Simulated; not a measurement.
# WNH2+ (triplet): inputs that go wrong

2 inputs are run for WNH2+ (triplet) as typed; the log has to tell whether the result can be used and what must change.

The runs use an electronic-structure code, Gaussian basis; the settings change from run to run.

20 further runs of the same task are left out: 7 for a known fault of the program, 3 that didn't finish, 10 set aside as unsound or not needed.

## (1) What is computed

The geometry is a PBE0/def2-TZVP stationary point (not a proven minimum) of the parent state, kept for this charge and spin. No spin-orbit coupling is included. Elements past krypton take def2 core potentials.

4 atoms, charge 1, spin multiplicity 3.

Atoms are counted from 1 here; the program's logs count them from 0.

Bond lengths: W1–N2 1.857 Å, N2–H3 1.019 Å, N2–H4 1.019 Å. Angles: W1–N2–H3 124.3°, W1–N2–H4 124.3°, H3–N2–H4 111.5°.

## (2) Try 1

Contents of in.yaml:

```yaml
crystal:
  periodic: [false, false, false]
  atoms:
    - {symbol: W, position_ang: [0.000000, 0.000000, 0.154659]}
    - {symbol: N, position_ang: [0.000000, 0.000000, -1.702344]}
    - {symbol: H, position_ang: [0.000000, 0.842554, -2.276045]}
    - {symbol: H, position_ang: [0.000000, -0.842554, -2.276045]}
basis:
  gaussian: {orbitals: def2-SVP}
total_charge: 1
magnetization: {spin_polarized: false, initial_magnetization: 2}
hamiltonian: {xc: pbe0}
correlation: {method: sc_nevpt2, electrons: outside_noble_gas, active_space: {window: {electrons: 4, orbitals: 4}}}
```

Command:

```
> dft run in.yaml --threads 1 --pin off --events-out ev --progress --plain --max-ram 2393MiB
```

What it wrote:

```text
Error: invalid value for `correlation.active_space`: it starts from restricted Hartree–Fock orbitals; set hamiltonian.xc: hf without magnetization.spin_polarized
```

Wall time 0.03 s (1 thread of Arm Neoverse V1, shared host).

**Diagnosis.** The run was refused. An active space is asked on a functional's orbitals. Fix: start from Hartree-Fock.

## (3) Try 2

Contents of in.yaml:

```yaml
crystal:
  periodic: [false, false, false]
  atoms:
    - {symbol: W, position_ang: [0.000000, 0.000000, 0.154659]}
    - {symbol: N, position_ang: [0.000000, 0.000000, -1.702344]}
    - {symbol: H, position_ang: [0.000000, 0.842554, -2.276045]}
    - {symbol: H, position_ang: [0.000000, -0.842554, -2.276045]}
basis:
  gaussian: {orbitals: def2-SVP}
total_charge: 1
magnetization: {spin_polarized: false, initial_magnetization: 2}
correlation: {method: afqmc, electrons: outside_noble_gas}
```

Launched as before.

What it wrote:

```text
Error: YAML parse error: error: line 12 column 23: unknown variant `afqmc`, expected one of mp2, rpa, ccsd, ccsd_t, bccd, bccd_t, ccsdt, ccsdt_q, ccsdt_q_b, ccsdtq, fci, sc_nevpt2, fic_nevpt4_sd, fic_mrcisd_q, fic_mrcisd_q_relaxed
  --> <input>:12:23
   |
10 | total_charge: 1
11 | magnetization: {spin_polarized: false, initial_magnetization: 2}
12 | correlation: {method: afqmc, electrons: outside_noble_gas}
   |                       ^ unknown variant `afqmc`, expected one of mp2, rpa, ccsd, ccsd_t, bccd, bccd_t, ccsdt, ccsdt_q, ccsdt_q_b, ccsdtq, fci, sc_nevpt2, fic_nevpt4_sd, fic_mrcisd_q, fic_mrcisd_q_relaxed
```

Wall time 0.03 s (1 thread of Arm Neoverse V1, shared host).

What is wrong: The run was refused. The method's name isn't one that the program knows. Fix: name one from the list in the message.

## (4) Summary

```tsv
try	level	ended	cause	time
1	NEVPT2(4,4)/def2-SVP	refused	an active space is asked on a functional's orbitals	0.03 s
2	'afqmc'/def2-SVP	refused	the method's name isn't one that the program knows	0.03 s
```

2 refused.
